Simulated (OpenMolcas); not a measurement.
# A workflow on TiOF2 (SMILES [O]=[Ti]([F])[F])

Aim: the energy (singlet TiOF2, HF/STO-3G), then the energy (singlet TiOF2, CASSCF(6,6)/STO-3G), then a single-point energy (singlet TiOF2, CASPT2(6,6)/STO-3G), then the energy (triplet TiOF2, CASPT2(6,6)/STO-3G) of F2OTi. 

The results are computed with OpenMolcas 26.06.

## (1) Starting point

TiOF2 has 4 atoms, charge 0, and is taken as a singlet. SMILES: `[O]=[Ti]([F])[F]`. Geometry: a GFN2-xTB relaxation, a rough one for these elements and not checked as a minimum.

Bond lengths: O1–Ti2 1.596 Å, Ti2–F3 1.722 Å, Ti2–F4 1.721 Å. Angles: O1–Ti2–F3 111.7°, O1–Ti2–F4 111.8°, F3–Ti2–F4 113.6°.

## (2) A single-point energy at HF/STO-3G (RICD fitting) (run 1)

File step1.input:

```
>>> EXPORT MOLCAS_PRINT=2
&GATEWAY
COORD
4
angstrom
O        0.126060       0.507440       1.465250
Ti      -0.303530      -0.166110       0.083020
F        0.833410      -1.354510      -0.428040
F       -0.655940       1.013190      -1.120230
BASIS=STO-3G
GROUP=NoSym
RICD
&SEWARD
&SCF
PRORBITALS=0
```

On the command line:

```console
$ export MOLCAS_MEM=1860
$ pymolcas step1.input > step1.log
```

What it wrote:

```text
--- Start Module: gateway ---
[...]
--- Stop Module: gateway /rc=_RC_ALL_IS_WELL_ ---
--- Start Module: seward ---
[...]
      Basis functions           33
--- Stop Module: seward /rc=_RC_ALL_IS_WELL_ ---
--- Start Module: scf ---
[...]
       Convergence after  14 Iterations
[...]
::    Total SCF energy                              -1109.9175773169
[...]
      Total spin, S                                     0.0000000000
[...]
      Total electronic charge=   48.000000
      Total            charge=   -0.000000
[...]
      Dipole Moment (debye):
      Origin of the operator (angstrom)=   -0.0899   -0.0621   -0.0196
                   X= -3.3104E+00               Y= -2.4811E+00               Z= -1.3884E+00           Total=  4.3637E+00
      Quadrupole Moment (debye*angstrom):
[...]
--- Stop Module: scf /rc=_RC_ALL_IS_WELL_ ---
[...]
```

It took 1.5 s on 1 thread of Arm Neoverse V2, shared host; peak memory 0.083 GiB.

## (3) The energy at CASSCF(6,6)/STO-3G (RICD fitting) (run 2)

File step2.inp:

```
* F2OTi CASSCF

&gateway
  coord
  4
  angstrom
  O        0.126060       0.507440       1.465250
  Ti      -0.303530      -0.166110       0.083020
  F        0.833410      -1.354510      -0.428040
  F       -0.655940       1.013190      -1.120230
  basis
  STO-3G
  group
  NoSym
  ricd

&seward

&rasscf
  fileorb
  $CurrDir/step1.ScfOrb
  spin
  1
  nactel
  6 0 0
  inactive
  21
  ras2
  6
  orblisting
  Nothing
  orbappear
  Compact
```

On the command line:

```console
$ export MOLCAS_MEM=1860
$ pymolcas step2.inp > step2.log
```

What it wrote:

```text
--- Start Module: gateway ---
[...]
--- Stop Module: gateway /rc=_RC_ALL_IS_WELL_ ---
--- Start Module: seward ---
[...]
      Basis functions           33
--- Stop Module: seward /rc=_RC_ALL_IS_WELL_ ---
--- Start Module: rasscf ---
[...]
      Number of active orbitals                  6
[...]
      Spin quantum number                      0.0
[...]
      Active orbitals                            6
[...]
      Number of CSFs                           175
[...]
      Number of root(s) required                 1
[...]
      Convergence after 15 iterations
[...]
      printout of CI-coefficients larger than  0.05 for root  1
      energy=   -1110.026367
      conf/sym  111111     Coeff  Weight
             1  222000  -0.96592 0.93301
            13  220020   0.09214 0.00849
            21  2ud0ud  -0.09296 0.00864
            24  u2dud0  -0.06194 0.00384
            34  202002   0.12183 0.01484
            38  ud2u0d   0.07142 0.00510
[...]
      Natural orbitals and occupation numbers for root  1
      sym 1:   1.971443   1.937005   1.952007   0.028941   0.047625   0.062980
      ************************************************************************************************************************
      *                                                    Final results                                                     *
[...]
::    RASSCF root number  1 Total energy:  -1110.02636716
[...]
      Total electronic charge=   48.000000
      Total            charge=   -0.000000
[...]
      Dipole Moment (debye):
      Origin of the operator (angstrom)=   -0.0899   -0.0621   -0.0196
                   X= -3.0632E+00               Y= -2.1034E+00               Z= -6.2658E-01           Total=  3.7683E+00
      Quadrupole Moment (debye*angstrom):
[...]
--- Stop Module: rasscf /rc=_RC_ALL_IS_WELL_ ---
[...]
```

It took 1.9 s on 1 thread of Arm Neoverse V2, shared host; peak memory 0.083 GiB.

Run 3 isn't shown in full; the table further down has it.

## (4) The triplet: the energy at CASPT2(6,6)/STO-3G (RICD fitting, ipea shift 0.25 Eh, pt2 variant SS) (run 4)

File step4.inp:

```
>>> EXPORT MOLCAS_PRINT=2

&gateway
 coord
 4
 angstrom
 O        0.126060       0.507440       1.465250
 Ti      -0.303530      -0.166110       0.083020
 F        0.833410      -1.354510      -0.428040
 F       -0.655940       1.013190      -1.120230
 basis=STO-3G
 group=NoSym
 ricd

&seward

&rasscf
 fileorb=$CurrDir/step2.RasOrb
 spin=3
 nactel=6 0 0
 inactive=21
 ras2=6
 orblisting=Nothing
 orbappear=Compact

&caspt2
 imaginary=0.2
```

On the command line:

```console
$ export MOLCAS_MEM=1860
$ pymolcas step4.inp > step4.log
```

What it wrote:

```text
--- Start Module: gateway ---
[...]
--- Stop Module: gateway /rc=_RC_ALL_IS_WELL_ ---
[...]
      Basis functions           33
[...]
--- Start Module: rasscf ---
[...]
      Number of active orbitals                  6
[...]
      Spin quantum number                      1.0
[...]
      Active orbitals                            6
[...]
      Number of CSFs                           189
[...]
      Number of root(s) required                 1
[...]
      Convergence after 70 iterations
[...]
      printout of CI-coefficients larger than  0.05 for root  1
      energy=   -1109.913163
      conf/sym  111111     Coeff  Weight
             7  u22u00  -0.98700 0.97417
            71  u20u02  -0.06108 0.00373
           110  u02u20  -0.07421 0.00551
           150  uuuudd   0.06314 0.00399
      Natural orbitals and occupation numbers for root  1
      sym 1:   1.001608   1.973083   1.978520   0.998460   0.026864   0.021465
      ************************************************************************************************************************
      *                                                    Final results                                                     *
[...]
::    RASSCF root number  1 Total energy:  -1109.91316268
[...]
      Total electronic charge=   48.000000
      Total            charge=   -0.000000
[...]
      Dipole Moment (debye):
      Origin of the operator (angstrom)=   -0.0899   -0.0621   -0.0196
                   X= -9.5325E-03               Y=  3.4695E-01               Z=  1.1789E+00           Total=  1.2289E+00
      Quadrupole Moment (debye*angstrom):
[...]
--- Stop Module: rasscf /rc=_RC_ALL_IS_WELL_ ---
[...]
      E2 (Variational):          -0.1517778922
      Total energy:           -1110.0649405675
[...]
      Reference weight:           0.93925
[...]
::    CASPT2 Root  1     Total energy:  -1110.06494057
[...]
```

Wall time 4.8 s (1 thread of Arm Neoverse V2, shared host); peak memory 0.083 GiB.

## (5) The series

| run | level | active rule | inactive | partner | energy (Eh) | dipole moment (D) of the reference | wall time |
| --- | --- | --- | --- | --- | --- | --- | --- |
| 1 | HF/STO-3G (RICD fitting) | – | – | base | -1109.917577 | 4.36 | 1.5 s |
| 2 | CASSCF(6,6)/STO-3G (RICD fitting) | frontier window | 21 | base | -1110.026367 | 3.77 | 1.9 s |
| 3 | CASPT2(6,6)/STO-3G (RICD fitting, ipea shift 0.25 Eh, pt2 variant SS) | frontier window | 21 | base | -1110.157810 | 3.77 | 1.7 s |
| 4 | CASPT2(6,6)/STO-3G (RICD fitting, ipea shift 0.25 Eh, pt2 variant SS) | frontier window | 21 | triplet | – | – | 4.8 s |

## (6) Outcome

| quantity | value |
| --- | --- |
| run 3, CASPT2(6,6)/STO-3G: total energy | -1110.15781 Eh |
| run 3, CASPT2(6,6)/STO-3G: dipole moment (CASSCF density) | 3.77 D |

Below the HF energy at the same shape and in the same basis (STO-3G): CASSCF(6,6) -108.8 mEh; CASPT2(6,6) -240.2 mEh. Active-space methods hold only the correlation inside their space unless a perturbation or CI step follows. In runs 1, 2, 3 the basis is minimal, so the values are rough. All runs together took 9.8 s, the longest 4.8 s. 1 of the 4 runs ended normally but are set aside, since settings or state are in doubt.
